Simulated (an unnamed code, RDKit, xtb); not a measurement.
**CH4BrSi2: a search for the lowest isomer**

Given the formula CH4BrSi2 (odd number of electrons) and nothing else, which arrangement of the atoms is the most stable in the gas at 298.15 K, and what are its properties?

Plan: many cheap relaxations first (GFN2-xTB), then density-functional screening, relaxation at PBE0-D3(BJ)/def2-SVP, vibrations and a final energy. The numbers are computed, not measured.

5 further runs of the same task are left out: 1 that didn't finish, 4 set aside as unsound or not needed.

## 1. Drawing up candidates

All bonding patterns within simple valence rules are listed by program: one Lewis structure each, at most two rings and one unusual centre or charged pair. O–O, O–halogen and N–halogen bonds and N–N–N chains are not drawn. That gives 42 candidates.

c002 [SiH]=[SiH]CBr; c065 [SiH3]/C=[Si]/Br; c066 Br[Si]1C[SiH2]1; c079 [SiH]C([SiH2])Br; c105 C/[Si]=[SiH]\Br; c190 Br[Si@@H]1C[SiH]1; c192 [SiH]=C[SiH2]Br; c208 [CH2][SiH2][Si]Br; c230 [SiH2]/C=[SiH]\Br; c314 [CH]=[Si]([SiH3])Br; c322 Br[C]1[SiH2][SiH2]1; c332 [SiH][SiH2][CH]Br; c337 C/[SiH]=[Si]/Br; c360 [SiH2]/[SiH]=C\Br; c403 [SiH2]=[Si]CBr; c429 [SiH2]C[Si]Br; c453 [SiH3]/[SiH]=[C]\Br; c487 Br[Si@@H]1[CH][SiH2]1; c488 [CH][SiH2][SiH]Br; c496 [CH2][Si@H]([SiH])Br; c513 [SiH3]/[C]=[SiH]/Br; c566 C/[SiH]=[Si]\Br; c584 C=[Si][SiH2]Br; c592 [SiH3]/[C]=[SiH]\Br; c599 [SiH3]/[Si]=C\Br; c603 [SiH]C[SiH]Br; c659 C/[Si]=[SiH]/Br; c681 [SiH]=C([SiH3])Br; c708 [SiH2]/C=[SiH]/Br; c711 [CH]=[Si@H-]([SiH2+])Br; c768 [SiH2]/[SiH]=C/Br; c865 C=[SiH][SiH]Br; c902 C=[Si]([SiH2])Br; c906 C[Si](=[SiH])Br; c908 [SiH3]/C=[Si]\Br; c912 [CH]=[SiH][SiH2]Br; c946 [SiH3]/[SiH]=[C]/Br; c954 [SiH2][SiH2][C]Br; c957 Br[C@@H]1[SiH][SiH2]1; c962 [SiH2]C(=[SiH2])Br; and 2 more.

Candidates are built by distance geometry, with a force field where one applies, in up to four conformers (letters a to d). 10 starts with atoms placed at random are added, to find patterns that the rules miss.

## 2. Cheap relaxation of all starts

All 105 starts are relaxed the same way. One of them, c711b (enumerated, embedded by distance geometry and MMFF94), in full:

Contents of start.xyz:

```xyz
8
c711b
C     -1.766464     1.782521    -1.004119
Br     1.275894     3.355692     0.032992
Si     0.185396     1.319410    -1.068489
Si     0.682484    -0.157276     0.727725
H     -2.629484     1.836841    -1.235008
H      0.622209     0.997496    -2.393953
H     -0.095864    -1.605895     0.426379
H      2.209260    -0.442339     0.754400
```

Launch:

```console
$ xtb start.xyz --gfn 2 --opt --uhf 1
```

What it wrote, shortened:

```text
* xtb version 6.7.1
[...]
          :  # basis functions                  38          :
[...]
          :  # electrons                        23          :
[...]
          :  Hamiltonian                  GFN2-xTB          :
[...]
          :  net charge                          0          :
          :  unpaired electrons                  1          :
[...]
   *** convergence criteria satisfied after 27 iterations ***
[...]
   *** GEOMETRY OPTIMIZATION CONVERGED AFTER 65 ITERATIONS ***
[...]
   *** convergence criteria satisfied after 3 iterations ***
[...]
         ::                     SUMMARY                     ::
         :::::::::::::::::::::::::::::::::::::::::::::::::::::
         :: total energy             -11.657983315335 Eh    ::
         :: gradient norm              0.000516730414 Eh/a0 ::
         :: HOMO-LUMO gap              1.116518737363 eV    ::
         ::.................................................::
         :: SCC energy               -11.756581513072 Eh    ::
         :: -> isotropic ES            0.029876268650 Eh    ::
         :: -> anisotropic ES         -0.001852065915 Eh    ::
         :: -> anisotropic XC         -0.009191436264 Eh    ::
         :: -> dispersion             -0.007146295025 Eh    ::
         :: repulsion energy           0.098598197737 Eh    ::
         :: add. restraining           0.000000000000 Eh    ::
         :: total charge               0.000000000000 e     ::
         :::::::::::::::::::::::::::::::::::::::::::::::::::::
[...]
        12        1.0000           -0.2839308              -7.7261 (HOMO)
        13                         -0.2428995              -6.6096 (LUMO)
[...]
          | TOTAL ENERGY              -11.657983315335 Eh   |
          | GRADIENT NORM               0.000516730414 Eh/α |
          | HOMO-LUMO GAP               1.116518737363 eV   |
           -------------------------------------------------
[...]
```

## 3. What the search left

105 of the 105 relaxations converged; 52 ended on a minimum already found. 53 distinct structures remain, the lowest 22 here:

| label | start | SMILES after | spin | energy (kcal/mol) | note |
| --- | --- | --- | --- | --- | --- |
| c337b | drawn | C/[SiH]=[Si]/Br | doublet | 0.0 |  |
| c659a | drawn | C/[Si]=[SiH]/Br | doublet | 1.7 |  |
| c566b | drawn | C/[SiH]=[Si]\Br | doublet | 5.2 |  |
| c105a | drawn | C/[Si]=[SiH]\Br | doublet | 8.8 |  |
| c906b | drawn | C[Si](=[SiH])Br | doublet | 11.6 |  |
| c488b | drawn and random | [SiH2][CH][SiH]Br | doublet | 19.0 | bonds changed |
| c658 | random and drawn | Br[Si]1C[SiH2]1 | doublet | 19.3 |  |
| c230a | drawn | [SiH2]/C=[SiH]\Br | doublet | 21.2 |  |
| c584a | drawn | C=[Si][SiH2]Br | doublet | 22.6 |  |
| c429b | drawn | [SiH2]C[Si]Br | doublet | 22.7 |  |
| c192b | drawn | [SiH]=C[SiH2]Br | doublet | 24.0 |  |
| c192a | drawn | [SiH]=C[SiH2]Br | doublet | 24.0 |  |
| c065b | drawn | [SiH3]/C=[Si]/Br | doublet | 24.5 |  |
| c898 | random | Br[Si@@H]1C[SiH]1 | doublet | 24.5 |  |
| c603c | drawn | Br[Si@@H]1C[SiH]1 | doublet | 25.8 | bonds changed |
| c865a | drawn | C=[SiH][SiH]Br | doublet | 26.5 |  |
| c429a | drawn | [SiH2]C[Si]Br | doublet | 26.7 |  |
| c902a | drawn | C=[Si]([SiH2])Br | doublet | 26.9 |  |
| c865b | drawn | C=[SiH][SiH]Br | doublet | 27.5 |  |
| c962b | drawn | [SiH2]=[C][SiH2]Br | doublet | 29.0 | bonds changed |
| c322a | drawn | [SiH2]=[C][SiH2]Br | doublet | 29.0 | bonds changed |
| c954c | drawn | [SiH2]=[C][SiH2]Br | doublet | 29.2 | bonds changed |

GFN2-xTB has no spin polarisation, so it can't rank spin states and is rough for open shells.

## 4. Second filter: single points

A choice of the minima (the low ones first, few conformers of a pattern, up to a cap) and the lowest that fell apart get a single point at r2SCAN-D4/def2-SVP on the tight-binding geometry, and one at HF/STO-3G for comparison. The first, c337b:

Contents of input.yaml:

```yaml
crystal:
  periodic: [false, false, false]
  atoms:
    - symbol: C
      position_ang: [-1.087180, 1.533969, -0.641522]
    - symbol: Br
      position_ang: [3.687762, -0.721603, -0.345412]
    - symbol: Si
      position_ang: [0.372648, 0.605005, 0.151802]
    - symbol: Si
      position_ang: [1.967883, 0.528678, -1.397173]
    - symbol: H
      position_ang: [-1.975567, 0.910713, -0.661698]
    - symbol: H
      position_ang: [-0.878990, 1.838833, -1.662327]
    - symbol: H
      position_ang: [-1.331265, 2.428129, -0.076632]
    - symbol: H
      position_ang: [-0.187216, 0.317631, 1.498210]
basis:
  gaussian: {orbitals: def2-SVP}
magnetization: {spin_polarized: true, initial_magnetization: 1}
hamiltonian: {xc: r2scan, dispersion: d4}
scf: {lower_state_search: "off"}
output: {orbitals: {seedname: orbitals}}
```

Launch:

```console
$ dft run input.yaml --threads 2 --pin off --max-ram 4350MiB --events-out events.jsonl --progress --plain --runs-dir runs
```

What it wrote, shortened:

```text
Warning: RAYON_NUM_THREADS=2 ignored (pool sized by the plan → 2); use --threads N
Functional definition: r2SCAN
  name "r2SCAN"
[...]
1127 factors; their error is unknown
[...]
mean field -86886.26888223 eV, -3193.0114877936 hartree, gradient 4.8e-6 eV, S^2 0.759318; 0 other end points of the search recorded, 0 dependent functions left out
reference -86886.26889316 eV, -3193.0114881951 hartree; 37, 36 occupied and 65, 66 virtual orbitals, 1127 factors
Total energy: -86886.32077310 eV, -3193.0133947481 hartree
Checks for a lower state left out: stability, starts, cluster_reference, orbital_swaps, neighbouring_geometries, increment
```

It took 2.7 s on 2 threads of Intel Xeon Platinum 8375C at 2.90GHz (Ice Lake), shared host.

Relative energies in kcal/mol, each column from its lowest structure that stays in one piece:

| label | SMILES | spin | GFN2-xTB | HF/STO-3G | r2SCAN-D4/def2-SVP |
| --- | --- | --- | --- | --- | --- |
| c566b | C/[SiH]=[Si]\Br | doublet | 5.2 | 8.7 | 0.0 |
| c906b | C[Si](=[SiH])Br | doublet | 11.6 | 13.3 | 0.8 |
| c337b | C/[SiH]=[Si]/Br | doublet | 0.0 | 10.3 | 2.0 |
| c658 | Br[Si]1C[SiH2]1 | doublet | 19.3 | 10.0 | 2.1 |
| c429b | [SiH2]C[Si]Br | doublet | 22.7 | 2.7 | 4.3 |
| c898 | Br[Si@@H]1C[SiH]1 | doublet | 24.5 | 18.9 | 6.3 |
| c488b | [SiH2][CH][SiH]Br | doublet | 19.0 | 19.2 | 8.3 |
| c105a | C/[Si]=[SiH]\Br | doublet | 8.8 | 15.4 | 8.9 |
| c230a | [SiH2]/C=[SiH]\Br | doublet | 21.2 | 18.6 | 9.2 |
| c659a | C/[Si]=[SiH]/Br | doublet | 1.7 | 16.3 | 9.6 |
| c065b | [SiH3]/C=[Si]/Br | doublet | 24.5 | 0.0 | 13.3 |
| c192a | [SiH]=C[SiH2]Br | doublet | 24.0 | 21.2 | 16.6 |
| c192b | [SiH]=C[SiH2]Br | doublet | 24.0 | 21.2 | 16.9 |
| c584a | C=[Si][SiH2]Br | doublet | 22.6 | 18.8 | 22.3 |
| c636 | [Br].[Si][CH][SiH3] | doublet | 51.3 | 66.2 | 66.5 |

## 5. A second chance for lost patterns

Some ordinary bonding patterns rearranged or fell apart under GFN2-xTB. Their starts are relaxed at r2SCAN-D4/def2-SVP instead (label ending in r). The first, c322ar:

Contents of input.yaml:

```yaml
crystal:
  periodic: [false, false, false]
  atoms:
    - symbol: C
      position_ang: [-0.809671, 0.799917, -0.353115]
    - symbol: Br
      position_ang: [-2.675985, 0.581767, -0.116539]
    - symbol: Si
      position_ang: [-0.130641, 1.375115, -1.785324]
    - symbol: Si
      position_ang: [0.323209, 0.479216, 0.889612]
    - symbol: H
      position_ang: [0.591412, 2.656445, -1.614138]
    - symbol: H
      position_ang: [0.783325, 0.321356, -2.433837]
    - symbol: H
      position_ang: [1.055872, 1.685408, 1.347041]
    - symbol: H
      position_ang: [1.250703, -0.659620, 0.584450]
basis:
  gaussian: {orbitals: def2-SVP}
magnetization: {spin_polarized: true, initial_magnetization: 1}
hamiltonian: {xc: {name: r2SCAN}, dispersion: d4}
relax: {f_tol: 0.01}
output: {orbitals: {seedname: orbitals}}
```

Launch:

```console
$ dft run input.yaml --threads 2 --pin off --max-ram 4350MiB --events-out events.jsonl --progress --plain --runs-dir runs
```

What it wrote, shortened:

```text
Warning: RAYON_NUM_THREADS=2 ignored (pool sized by the plan → 2); use --threads N
[...]
[... 2 set-up lines as earlier in the session ...]
[...]
1127 factors; their error is unknown
[...]
mean field -86882.70099867 eV, -3192.8803704911 hartree, gradient 2.2e-5 eV, S^2 1.228448; 4 other end points of the search recorded, 0 dependent functions left out
[...]
reference -86882.70101009 eV, -3192.8803709109 hartree; 37, 36 occupied and 65, 66 virtual orbitals, 1127 factors
[...]
Atom 3 at     0.622511     0.378943     0.972965 Å, force     0.003736    -0.004281     0.005222 eV/Å
Atom 4 at     1.196698     2.433274    -1.767928 Å, force    -0.003318     0.000212    -0.000641 eV/Å
Atom 5 at    -0.652629     1.422443    -3.156273 Å, force     0.000916     0.001452     0.004223 eV/Å
Atom 6 at     1.672068     1.416577     1.162613 Å, force     0.000064     0.001625    -0.001157 eV/Å
Atom 7 at     0.020050    -0.183768     2.209368 Å, force     0.000353     0.003272    -0.002149 eV/Å
Dipole moment:     0.212040     0.148375     0.033002 e Å
```

Run time: 3 min. Hardware: 2 threads of Intel Xeon Platinum 8375C at 2.90GHz (Ice Lake), shared host.

Energies at r2SCAN-D4/def2-SVP after that relaxation, from the lowest structure of the screen (which was not relaxed at this level):

| label | SMILES | spin | energy (kcal/mol) |
| --- | --- | --- | --- |
| c322ar | [SiH2]C(=[SiH2])Br | doublet | 44.3 |
| c487ar | Br[Si@@H]1[CH][SiH2]1 | doublet | 14.8 |
| c957ar | [Br][CH]1[Si][H][SiH2]1 ‡ | doublet | 36.6 |
| c962ar | Br[C]1[SiH2][SiH2]1 | doublet | 43.4 |

‡ marks the bonded skeleton alone, with all bonds drawn single: no Lewis structure was assigned that passes a check against the bond lengths.

## 6. Refinement at PBE0-D3(BJ)/def2-SVP

6 candidates are relaxed at PBE0-D3(BJ)/def2-SVP (chosen among the lowest in one piece). The first, c566b:

Contents of input.yaml:

```yaml
crystal:
  periodic: [false, false, false]
  atoms:
    - symbol: C
      position_ang: [-1.023822, 1.785225, -0.611809]
    - symbol: Br
      position_ang: [3.387521, 0.574345, -1.372407]
    - symbol: Si
      position_ang: [0.050606, 0.311171, -0.022376]
    - symbol: Si
      position_ang: [1.981996, -0.802601, -0.029321]
    - symbol: H
      position_ang: [-1.939099, 1.447100, -1.098863]
    - symbol: H
      position_ang: [-0.483825, 2.404797, -1.325962]
    - symbol: H
      position_ang: [-1.316524, 2.426241, 0.220651]
    - symbol: H
      position_ang: [-0.864953, -0.445228, 0.865591]
basis:
  gaussian:
    orbitals: def2-SVP
magnetization:
  spin_polarized: true
  initial_magnetization: 1
hamiltonian:
  xc: pbe0
  dispersion: d3bj
relax:
  f_tol: 0.003
```

Launch:

```console
$ dft run input.yaml --threads 2 --pin off --max-ram 4350MiB --events-out events.jsonl --progress --plain --runs-dir runs
```

What it wrote, shortened:

```text
Warning: RAYON_NUM_THREADS=2 ignored (pool sized by the plan → 2); use --threads N
[...]
Functional definition: PBE0
  name "PBE0"
[...]
1058 factors; integrals over basis functions are off by at most 3.1e-4 eV
[...]
mean field -86872.61804059 eV, -3192.5098286162 hartree, gradient 2.0e-5 eV, S^2 0.756073; 2 other end points of the search recorded, 0 dependent functions left out
[...]
Atom 3 at     2.027849    -0.708485    -0.069009 Å, force     0.000346     0.000466    -0.000183 eV/Å
Atom 4 at    -1.707352     1.456796    -1.242601 Å, force    -0.000091    -0.000045    -0.000038 eV/Å
Atom 5 at    -0.080271     2.212592    -1.261611 Å, force     0.000230     0.000074     0.000120 eV/Å
Atom 6 at    -1.163618     2.416957     0.153710 Å, force    -0.000111    -0.000127     0.000184 eV/Å
Atom 7 at    -1.106759    -0.520473     1.012963 Å, force    -0.000171     0.000254    -0.000083 eV/Å
Dipole moment:    -0.544498     0.131751     0.119830 e Å
```

It took 41 s on 2 threads of Intel Xeon Platinum 8375C at 2.90GHz (Ice Lake), shared host.

Energy change by step (eV): 0.0000, -0.1762, -0.2209, -0.2535, -0.2713, -0.2764, -0.2777, -0.2778, -0.2778, -0.2779, -0.2779.

After the run. Bond lengths: C1–Si3 1.873 Å, Br2–Si4 2.299 Å, Si3–Si4 2.313 Å, C1–H5 1.102 Å, C1–H6 1.100 Å, C1–H7 1.102 Å, Si3–H8 1.501 Å. Angles: C1–Si3–Si4 129.4°, Br2–Si4–Si3 94.0°, C1–Si3–H8 111.0°, Si4–Si3–H8 119.6°, Si3–C1–H5 110.4°, Si3–C1–H6 110.1°, Si3–C1–H7 110.4°, H5–C1–H6 109.2°, H5–C1–H7 107.7°, H6–C1–H7 109.2°.

## 7. After refinement

| label | spin | r2SCAN-D4/def2-SVP (kcal/mol) | PBE0-D3(BJ)/def2-SVP, relaxed (kcal/mol) | time |
| --- | --- | --- | --- | --- |
| c566b | doublet | 0.0 | 0.0 | 41 s |
| c337b | doublet | 2.0 | 1.1 | 38 s |
| c906b | doublet | 0.8 | 2.2 | 35 s |
| c658 | doublet | 2.1 | 4.2 | 41 s |
| c898 | doublet | 6.3 | 8.1 | 50 s |
| c429b | doublet | 4.3 | 9.8 | 40 s |

c566b: Bond lengths: C1–Si3 1.873 Å, Br2–Si4 2.299 Å, Si3–Si4 2.313 Å, C1–H5 1.102 Å, C1–H6 1.100 Å, C1–H7 1.102 Å, Si3–H8 1.501 Å. Angles: C1–Si3–Si4 129.4°, Br2–Si4–Si3 94.0°, C1–Si3–H8 111.0°, Si4–Si3–H8 119.6°, Si3–C1–H5 110.4°, Si3–C1–H6 110.1°, Si3–C1–H7 110.4°, H5–C1–H6 109.2°, H5–C1–H7 107.7°, H6–C1–H7 109.2°.

c337b: Bond lengths: C1–Si3 1.878 Å, Br2–Si4 2.292 Å, Si3–Si4 2.312 Å, C1–H5 1.102 Å, C1–H6 1.100 Å, C1–H7 1.102 Å, Si3–H8 1.499 Å. Angles: C1–Si3–Si4 123.3°, Br2–Si4–Si3 94.0°, C1–Si3–H8 110.9°, Si4–Si3–H8 125.8°, Si3–C1–H5 110.5°, Si3–C1–H6 111.3°, Si3–C1–H7 110.5°, H5–C1–H6 108.6°, H5–C1–H7 107.3°, H6–C1–H7 108.6°.

c906b: Bond lengths: C1–Si3 1.871 Å, Br2–Si3 2.233 Å, Si3–Si4 2.276 Å, C1–H5 1.102 Å, C1–H6 1.100 Å, C1–H7 1.102 Å, Si4–H8 1.531 Å. Angles: C1–Si3–Br2 106.2°, C1–Si3–Si4 126.9°, Br2–Si3–Si4 126.9°, Si3–C1–H5 110.4°, Si3–C1–H6 110.0°, Si3–C1–H7 110.4°, Si3–Si4–H8 87.6°, H5–C1–H6 109.2°, H5–C1–H7 107.6°, H6–C1–H7 109.2°.

c658: Bond lengths: C1–Si3 1.894 Å, Br2–Si3 2.250 Å, C1–Si4 1.930 Å, Si3–Si4 2.299 Å, Si4–H5 1.487 Å, C1–H6 1.099 Å, Si4–H7 1.488 Å, C1–H8 1.102 Å. Some angles: C1–Si3–Br2 107.9°, C1–Si3–Si4 53.8°, Br2–Si3–Si4 111.9°, Si3–C1–Si4 73.9°, C1–Si4–Si3 52.3°, Si3–C1–H6 122.1°, Si3–C1–H8 114.9°, Si4–C1–H6 119.5°, Si4–C1–H8 110.0°, C1–Si4–H5 117.5°.

## 8. Vibrations and thermal terms

The lowest few in one piece go on as finalists (c898, c429b drop out). Harmonic vibrations at PBE0-D3(BJ)/def2-SVP test each finalist and give the zero-point energy and the thermal terms. The first, c566b:

Contents of input.yaml:

```yaml
crystal:
  periodic: [false, false, false]
  atoms:
    - {symbol: C, position_ang: [-0.829755, 1.716128, -0.628537]}
    - {symbol: Br, position_ang: [2.750262, 0.952127, -1.485511]}
    - {symbol: Si, position_ang: [-0.098458, 0.175409, 0.146099]}
    - {symbol: Si, position_ang: [2.027849, -0.708485, -0.069009]}
    - {symbol: H, position_ang: [-1.707352, 1.456796, -1.242601]}
    - {symbol: H, position_ang: [-0.080271, 2.212592, -1.261611]}
    - {symbol: H, position_ang: [-1.163618, 2.416957, 0.153710]}
    - {symbol: H, position_ang: [-1.106759, -0.520473, 1.012963]}
basis:
  gaussian:
    orbitals: def2-SVP
hamiltonian:
  xc: {name: PBE0}
  dispersion: d3bj
scf:
  lower_state_search: "off"
magnetization:
  spin_polarized: true
  initial_magnetization: 1
phonons: {}
```

Launch:

```console
$ dft run input.yaml --threads 2 --pin off --max-ram 4350MiB --events-out events.jsonl --progress --plain --runs-dir runs
```

What it wrote, shortened:

```text
Warning: RAYON_NUM_THREADS=2 ignored (pool sized by the plan → 2); use --threads N
[... 2 set-up lines as earlier in the session ...]
[...]
1058 factors; integrals over basis functions are off by at most 2.7e-4 eV
[...]
mean field -86872.87933891 eV, -3192.5194311525 hartree, gradient 5.2e-6 eV, S^2 0.755936; 0 other end points of the search recorded, 0 dependent functions left out
[...]
Atom 6 at    -1.163618     2.416957     0.153710 Å, force    -0.000114    -0.000133     0.000167 eV/Å
Atom 7 at    -1.106759    -0.520473     1.012963 Å, force    -0.000152     0.000246    -0.000086 eV/Å
Dipole moment:    -0.544499     0.131753     0.119830 e Å
Vibrations: 75.97 97.21 100.69 213.37 321.25 382.29 424.64 639.95 685.90 736.01 896.88 1242.83 1410.05 1421.15 2197.76 3052.51 3153.21 3180.40 cm⁻¹, zero-point energy 1.254229 eV
Checks for a lower state left out: stability, starts, cluster_reference, orbital_swaps, neighbouring_geometries, increment
```

Run time: 1.8 min. Hardware: 2 threads of Intel Xeon Platinum 8375C at 2.90GHz (Ice Lake), shared host.

## 9. Zero-point energy and free-energy terms

At 298.15 K and 1 atm, ideal gas, rigid rotor and harmonic oscillator:

| label | SMILES | spin | point group | lowest mode (cm⁻¹) | zero-point (kcal/mol) | G − E (kcal/mol) |
| --- | --- | --- | --- | --- | --- | --- |
| c566b | [CH3][SiH][Si][Br] ‡ | doublet | Cs | 76 | 28.9 | 7.7 |
| c337b | [CH3][SiH][Si][Br] ‡ | doublet | Cs | 79 | 28.8 | 7.5 |
| c906b | [CH3][Si]([SiH])[Br] ‡ | doublet | Cs | 77 | 28.5 | 7.3 |
| c658 | Br[Si]1C[SiH2]1 | doublet | C1 | 86 | 27.4 | 7.0 |

Chiral structures get −RT ln 2 for their mirror image.

‡ marks the bonded skeleton alone, with all bonds drawn single: no Lewis structure was assigned that passes a check against the bond lengths.

## 10. Last filter: a higher level

Each finalist gets a single point at CCSD(T)/def2-SVP + MP2/def2-TZVPP - MP2/def2-SVP.

c566b, CCSD(T)/def2-SVP:

Contents of input.yaml:

```yaml
crystal:
  periodic: [false, false, false]
  atoms:
    - symbol: C
      position_ang: [-0.829755, 1.716128, -0.628537]
    - symbol: Br
      position_ang: [2.750262, 0.952127, -1.485511]
    - symbol: Si
      position_ang: [-0.098458, 0.175409, 0.146099]
    - symbol: Si
      position_ang: [2.027849, -0.708485, -0.069009]
    - symbol: H
      position_ang: [-1.707352, 1.456796, -1.242601]
    - symbol: H
      position_ang: [-0.080271, 2.212592, -1.261611]
    - symbol: H
      position_ang: [-1.163618, 2.416957, 0.153710]
    - symbol: H
      position_ang: [-1.106759, -0.520473, 1.012963]
basis:
  gaussian:
    orbitals: def2-SVP
correlation:
  method: ccsd_t
  frozen_orbitals: {Si: 5, H: 0, C: 1, Br: 9}
magnetization:
  spin_polarized: true
  initial_magnetization: 1
scf:
  omitted_lower_state_checks: [cluster_reference]
```

Launch:

```console
$ dft run input.yaml --threads 2 --pin off --max-ram 4350MiB --events-out events.jsonl --progress --plain --runs-dir runs
```

What it wrote, shortened:

```text
Warning: RAYON_NUM_THREADS=2 ignored (pool sized by the plan → 2); use --threads N
Functional definition: HF
  name "HF"
[...]
995 factors; integrals over basis functions are off by at most 1.0e-3 eV
[...]
mean field -86802.44511438 eV, -3189.9310211431 hartree, gradient 1.9e-6 eV, S^2 0.767123; 2 other end points of the search recorded, 0 dependent functions left out
20 core orbitals not correlated: weight in the atoms' cores, before any rotation towards them, 1.000 or more for the frozen orbitals, at most 0.000 for the correlated occupied ones
reference -86802.44511438 eV, -3189.9310211431 hartree; 17, 16 occupied and 65, 66 virtual orbitals, 995 factors
second order -14.60959698 eV of doubles, -0.00000000 eV of singles
cycle   1  -15.34211922 eV  change   -7.3e-1 eV  update   9.7e-2
[...]
cycle  11  -15.86196837 eV  change   -1.9e-5 eV  update   2.0e-5
perturbative correction -0.48678296 eV, -0.0178889439 hartree
Total energy: -86818.79386572 eV, -3190.5318266730 hartree
Checks for a lower state left out: cluster_reference
```

Run time: 20 s. Hardware: 2 threads of Intel Xeon Platinum 8375C at 2.90GHz (Ice Lake), shared host; peak memory 0.78 GiB.

(Continued in part 2 of 2.)
